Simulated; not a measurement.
# H on a two-dimensional sheet of AlP of the honeycomb type: a line through an energy map

Aim: follow the energy of H on a two-dimensional sheet of AlP of the honeycomb type (2 atoms of substrate and one adsorbate in a 1 × 1 cell) along one coordinate, height of H3 above the plane of Al1, with the other held at position of H3 along the long diagonal of the hexagonal surface cell, from above Al1 = 3.78 Å.

Method: DFT PBE+D3(BJ), scalar-relativistic, plane waves, PAW.

18 further runs of the same task are left out: 18 set aside as unsound or not needed.

### 1 Starting point

The structure is monoclinic, space group Cm (No. 8). Conventional cell: a = 6.801 Å, b = 3.926 Å, c = 17.009 Å, α = 90.00°, β = 90.00°, γ = 90.00°. Around Al (site symmetry m) lie 2 H at 2.02 Å and 3 P at 2.27 Å. Around H (site symmetry m) lie 1 P at 1.54 Å and 2 Al at 2.02 Å.

Structure file:

```
Al P H
1.0
     3.92631    0.00000    0.00000
    -1.96315    3.40028    0.00000
     0.00000    0.00000   17.00875
Al P H
1 1 1
Cartesian
  0.0000 2.2669 4.0088
  1.9632 1.1334 4.0000
  3.2719 0.3778 3.7088
```

This is the geometry of the first run shown, built on a cell relaxed beforehand with the same method.

### 2 What is varied

Atoms count from 1 in the order of the input.

H is moved along a line over the surface and along the normal, above a rigid substrate.

First coordinate, position of H3 along the long diagonal of the hexagonal surface cell, from above Al1: 9 values from 0.00 to 6.04 Å, periodic. Second coordinate, height of H3 above the plane of Al1: 8 values from −0.30 to 3.27 Å.

Nothing else is relaxed. Points are written as (first, second).

### 3 Grid point (3.78 Å, −0.30 Å)

A dipole layer in the vacuum cancels the field that periodic copies would set up if the slab's two faces differ.

Input file input.yaml:

```yaml
crystal:
  lattice:
    - [3.9263056458, 0.0, 0.0]
    - [-1.9631528229, 3.4002804323, 0.0]
    - [0.0, 0.0, 17.0087508995]
  atoms:
    - { symbol: Al, position: [0.3333333333, 0.6666666667, 0.2356875542] }
    - { symbol: P, position: [0.6666666667, 0.3333333333, 0.2351730602] }
    - { symbol: H, position: [0.8888888889, 0.1111111111, 0.2180495747], spin: 1.0 }
basis:
  ecutwfc: 420
kpoints:
  mp_grid: { grid: [9, 9, 1] }
hamiltonian:
  xc: pbe
  pseudopotentials: { kind: paw, paw: { folder: soft_1 } }
  dispersion: d3bj
scf:
  occupations: { method: gaussian, width: 0.05 }
output:
  forces: true
  eigenvalues: true
  populations: true
magnetization:
  spin_polarized: true
efield:
  axis: 3
  dipole_correction: true
  ramp_width: 0.04
```

Launch:

```
$ dft run input.yaml --threads 1 --pin off --max-ram 3072MiB --backend cpu --events-out ev --progress --plain --runs-dir out
```

Log, shortened:

```text
Warning: RAYON_NUM_THREADS=1 ignored (pool sized by the plan → 1); use --threads N
[...]
Pseudopotentials: kind: paw
Pseudopotential: Al, paw, valence charge 3, recommended cutoff 420 eV (normal), <dir>
Pseudopotential: P, paw, valence charge 5, recommended cutoff 420 eV (normal), <dir>
Pseudopotential: H, paw, valence charge 1, recommended cutoff 420 eV (normal), <dir>
Functional definition: PBE
[...]
Crystal: 3 atoms, lattice volume = 227.076 Å³
Basis set: ecut = 420 eV, 4497 PW (Γ), exchange–correlation on 54×54×240 points (8 copies of the dense FFT grid, shifted against one another)
Bands: 9, of which v1, the nominal top of the filled ones, is band 5 counted from 1 (4 counted from 0)
Symmetry: 2 space group operations
k-points: 25 of 81 (time reversal used)
[...]
Starting moments: Σ|m| = 1 μB on 1 of 3 sites
[...]
SCF iter   1: F=—  HF=-1307.718334 eV  |F-HF|=—  |Δ(HF+E_count)|=         —  Δρ=1.55e-2 (↑1.15e-2 ↓1.55e-2)  dr2=2.12e0  dr2_m=1.25e-1  M=0.629 μB ∫|m|=0.644 μB  β_m=0.30  ethr=3.10e-3  p=0.000 e·Å  D=1.32e-6 V/Å  ΔV_dip=-0.00 eV  dr2_dipole=8.76e-5  V_vac-E_F(+/−)=5.78/5.78 eV  [...]
spin-set hold released at iteration 7 (site moments contracting): the magnetisation degrees of freedom join the quasi-Newton model from the next iteration; the mixer history was flushed
[...]
density mixer auto → broyden: no gap read (density of states about μ 0.73 of a free-electron gas's, 8 screened modes)
[...]
this state was not tested for a lower state beside it, because the mixer in use, unlike msr1, does not test its closes by its own steps (another_mixer; see scf.mixing.algorithm and scf.lower_state_search)
SCF converged after 16 iterations
Magnetization: 0.3580 μB (4.6790 up, 4.3210 down)
Absolute magnetization: 0.3624 μB (∫|ρ↑−ρ↓|, with the PAW one-centre terms)
Spin contamination: 0.0006 ħ² per cell (⟨S²⟩ above its minimum at these occupations)
Per-site moments (μB) at R_I (Å): [(0.037175357110906325, 0.8338938841596624), (0.019734686055711798, 0.6348560639068145), (0.05663814527050904, 0.6348560639068145)]
Free energy (F): -1307.534656 eV
[...]
E sigma→0 (E₀):  -1307.533684 eV
Entropy (-TS):   -0.001943 eV (-0.648 meV/atom)
Fermi energy:    -1.972625 eV
Dipole field:    D = -0.006482 V/Å  (p = -0.008134 e·Å, saw-weighted, corrected)
Work function:   Φ+ = 3.9728 eV   Φ− = 3.8626 eV
Levels:          The Fermi level and band energies are counted from a zero that moves with the ramp; work functions are not
[...]
--- Forces (eV/Å), atoms counted from 1 ---
  atom   1  Al    -0.69181988     0.39942239     0.14799763
  atom   2  P     -0.21096383     0.12180002     0.17757722
  atom   3  H      0.90278024    -0.52122042    -0.32557758
[...]
--- Band table (eV; the first three rows and the last of 50) ---
  k-point 0 ↑: bands = ["-15.2876", "-6.7950", "-5.4117", "-4.6133", "-2.2591", "-0.9183", "0.3808", "0.9638", "1.6360"]
[...]
--- Löwdin populations: 3 sites ---
  site symbol       q [e]    m [muB]
     0     Al      2.5114     0.1465
     1      P      5.3217     0.0863
     2      H      0.9985     0.0999
  spilling = 0.018714 (of n_electrons = 9.000000)
```

Run time: 41 s. Hardware: 1 thread of Arm Neoverse N1, shared host; peak memory 0.43 GiB.

Read from this run: work function 3.97 eV (top face), 3.86 eV (bottom face); dipole along +c -0.008 e·Å per cell.

### 4 The run at (3.78 Å, 0.19 Å)

input.yaml, as its differences from that of step 3:

```diff
@@ -8,3 +8,3 @@
     - { symbol: P, position: [0.6666666667, 0.3333333333, 0.2351730602] }
-    - { symbol: H, position: [0.8888888889, 0.1111111111, 0.2180495747], spin: 1.0 }
+    - { symbol: H, position: [0.8888888889, 0.1111111111, 0.2468582746], spin: 1.0 }
 basis:
```

Launch:

```
$ dft run input.yaml --threads 1 --pin off --max-ram 3072MiB --backend cpu --events-out ev --progress --plain --runs-dir out
```

Log, shortened:

```text
[...]
this state was not tested for a lower state beside it, because the mixer in use, unlike msr1, does not test its closes by its own steps (another_mixer; see scf.mixing.algorithm and scf.lower_state_search)
SCF converged after 17 iterations
Magnetization: 0.3580 μB (4.6790 up, 4.3210 down)
Absolute magnetization: 0.3620 μB (∫|ρ↑−ρ↓|, with the PAW one-centre terms)
Spin contamination: 0.0006 ħ² per cell (⟨S²⟩ above its minimum at these occupations)
Per-site moments (μB) at R_I (Å): [(0.036680080893044385, 0.8283764773568096), (0.019304275191955343, 0.6287527654401068), (0.05546240945495451, 0.6287527654401068)]
Free energy (F): -1307.505566 eV
[...]
E sigma→0 (E₀):  -1307.504635 eV
Entropy (-TS):   -0.001862 eV (-0.621 meV/atom)
Fermi energy:    -2.022263 eV
Dipole field:    D = 0.006540 V/Å  (p = 0.008207 e·Å, saw-weighted, corrected)
Work function:   Φ+ = 3.9148 eV   Φ− = 4.0260 eV
Levels:          The Fermi level and band energies are counted from a zero that moves with the ramp; work functions are not
[...]
--- Forces (eV/Å), atoms counted from 1 ---
  atom   1  Al    -0.72869216     0.42071061    -0.09681164
  atom   2  P     -0.31195335     0.18010635    -0.15247760
  atom   3  H      1.04064467    -0.60081648     0.24928983
[...]
--- Band table (eV; the first three rows and the last of 50) ---
  k-point 0 ↑: bands = ["-15.3570", "-6.7679", "-5.4978", "-4.6406", "-2.3140", "-0.9583", "0.3273", "0.9683", "1.6432"]
[...]
--- Löwdin populations: 3 sites ---
  site symbol       q [e]    m [muB]
     0     Al      2.5096     0.1447
     1      P      5.3235     0.0878
     2      H      0.9980     0.0999
  spilling = 0.018770 (of n_electrons = 9.000000)
```

It took 43 s on 1 thread of Arm Neoverse N1, shared host; peak memory 0.43 GiB.

This gives work function 3.91 eV (top face), 4.03 eV (bottom face); dipole along +c 0.008 e·Å per cell.

### 5 The run at (3.78 Å, 0.69 Å)

input.yaml, as its differences from that of step 4:

```diff
@@ -8,3 +8,3 @@
     - { symbol: P, position: [0.6666666667, 0.3333333333, 0.2351730602] }
-    - { symbol: H, position: [0.8888888889, 0.1111111111, 0.2468582746], spin: 1.0 }
+    - { symbol: H, position: [0.8888888889, 0.1111111111, 0.2762549071], spin: 1.0 }
 basis:
```

Launch:

```
$ dft run input.yaml --threads 1 --pin off --max-ram 3072MiB --backend cpu --events-out ev --progress --plain --runs-dir out
```

Log, shortened:

```text
Warning: RAYON_NUM_THREADS=1 ignored (pool sized by the plan → 1); use --threads N
[...]
[... 5 set-up lines as earlier in the session ...]
[...]
Crystal: 3 atoms, lattice volume = 227.076 Å³
Basis set: ecut = 420 eV, 4497 PW (Γ), exchange–correlation on 54×54×240 points (8 copies of the dense FFT grid, shifted against one another)
Bands: 9, of which v1, the nominal top of the filled ones, is band 5 counted from 1 (4 counted from 0)
[... 1 set-up line as earlier in the session ...]
k-points: 25 of 81 (time reversal used)
[...]
Starting moments: Σ|m| = 1 μB on 1 of 3 sites
[...]
Free energy (F): -1307.661393 eV
[...]
E sigma→0 (E₀):  -1307.659844 eV
Entropy (-TS):   -0.003097 eV (-1.032 meV/atom)
Fermi energy:    -1.756157 eV
Dipole field:    D = 0.013807 V/Å  (p = 0.017327 e·Å, saw-weighted, corrected)
Work function:   Φ+ = 3.5824 eV   Φ− = 3.8173 eV
Levels:          The Fermi level and band energies are counted from a zero that moves with the ramp; work functions are not
[...]
--- Forces (eV/Å), atoms counted from 1 ---
  atom   1  Al    -0.37909481     0.21887049    -0.22743853
  atom   2  P      0.22434300    -0.12952449     0.00586885
  atom   3  H      0.15475183    -0.08934601     0.22157031
[...]
--- Band table (eV; the first three rows and the last of 50) ---
  k-point 0 ↑: bands = ["-14.8503", "-6.8924", "-4.9473", "-4.4690", "-1.9064", "-0.5685", "0.7017", "0.9146", "1.6361"]
[...]
--- Löwdin populations: 3 sites ---
  site symbol       q [e]    m [muB]
     0     Al      2.5202     0.0251
     1      P      5.3015     0.0161
     2      H      1.0153     0.0206
  spilling = 0.018113 (of n_electrons = 9.000000)
```

Wall time 80 s (1 thread of Arm Neoverse N1, shared host); peak memory 0.43 GiB.

This gives work function 3.58 eV (top face), 3.82 eV (bottom face); dipole along +c 0.017 e·Å per cell.

### 6 Changed: mp_grid.shift [0.5, 0.5, 0.0], occupations.method tetrahedron, ecutwfc left out, width left out

input.yaml, as its differences from that of step 5:

```diff
@@ -9,6 +9,4 @@
     - { symbol: H, position: [0.8888888889, 0.1111111111, 0.2762549071], spin: 1.0 }
-basis:
-  ecutwfc: 420
 kpoints:
-  mp_grid: { grid: [9, 9, 1] }
+  mp_grid: { grid: [9, 9, 1], shift: [0.5, 0.5, 0.0] }
 hamiltonian:
@@ -18,3 +16,3 @@
 scf:
-  occupations: { method: gaussian, width: 0.05 }
+  occupations: { method: tetrahedron }
 output:
@@ -22,3 +20,2 @@
   eigenvalues: true
-  populations: true
 magnetization:
```

Launch:

```
$ dft run input.yaml --threads 1 --pin off --max-ram 3072MiB --backend cpu --events-out ev --progress --plain --runs-dir out
```

Log, shortened:

```text
Warning: output.forces, output.stress, relax.cell or npt_langevin: where a Kohn–Sham band that disperses or a degenerate level is filled in part under the method tetrahedron, the forces or the stress that this run publishes need not agree with its energy (scf.occupations.method in the [...]
Warning: RAYON_NUM_THREADS=1 ignored (pool sized by the plan → 1); use --threads N
[...]
[... 5 set-up lines as earlier in the session ...]
[...]
Crystal: 3 atoms, lattice volume = 227.076 Å³
Basis set: ecut = 420 eV, 4497 PW (Γ), exchange–correlation on 54×54×240 points (8 copies of the dense FFT grid, shifted against one another)
Bands: 9, of which v1, the nominal top of the filled ones, is band 5 counted from 1 (4 counted from 0)
[... 1 set-up line as earlier in the session ...]
k-points: 25 of 81 (time reversal used)
[...]
SCF converged after 19 iterations
Magnetization: 0.3224 μB (4.6612 up, 4.3388 down)
Absolute magnetization: 0.3245 μB (∫|ρ↑−ρ↓|, with the PAW one-centre terms)
Spin contamination: 0.0074 ħ² per cell (⟨S²⟩ above its minimum at these occupations)
Per-site moments (μB) at R_I (Å): [(0.03132594496881787, 0.8723968926045375), (0.025134001157455742, 0.686795319153871), (0.057171134702465175, 0.686795319153871)]
Free energy (F): -1307.666742 eV
[...]
E sigma→0 (E₀):  -1307.666742 eV
Fermi energy:    -1.769724 eV
Dipole field:    D = 0.014116 V/Å  (p = 0.017714 e·Å, saw-weighted, corrected)
Work function:   Φ+ = 3.5943 eV   Φ− = 3.8344 eV
Levels:          The Fermi level and band energies are counted from a zero that moves with the ramp; work functions are not
[...]
--- Forces (eV/Å), atoms counted from 1 ---
  atom   1  Al    -0.37427345     0.21608688    -0.21884371
  atom   2  P      0.23015848    -0.13288206     0.00071072
  atom   3  H      0.14411548    -0.08320511     0.21813488
[...]
--- Band table (eV; the first three rows and the last of 50) ---
  k-point 0 ↑: bands = ["-14.8188", "-6.9846", "-5.1664", "-4.9694", "-1.8861", "-0.1255", "0.5295", "1.1487", "1.6662"]
[...]
```

Wall time 42 s (1 thread of Arm Neoverse N1, shared host); peak memory 0.42 GiB.

| run | ending | energy change | gap (eV) | abs. moment (μB) | force (eV/Å) | cycles | time |
| --- | --- | --- | --- | --- | --- | --- | --- |
| step 5 | converged | 0 | 0.00 | 0.07 | 0.49 | 34 | 80 s |
| variant | converged | -2.3 meV/atom (σ→0) | 0.00 | 0.32 | 0.48 | 19 | 42 s |

Changing the k-point mesh and smearing moves the energy by -2.3 meV/atom (σ→0 values), and the absolute moment goes from 0.07 to 0.32 μB. More than one kind of setting changed, and this run alone doesn't tell their shares apart. Cost: 19 SCF cycles against 34, 42 s against 80 s.

[end of part 1 of 2]
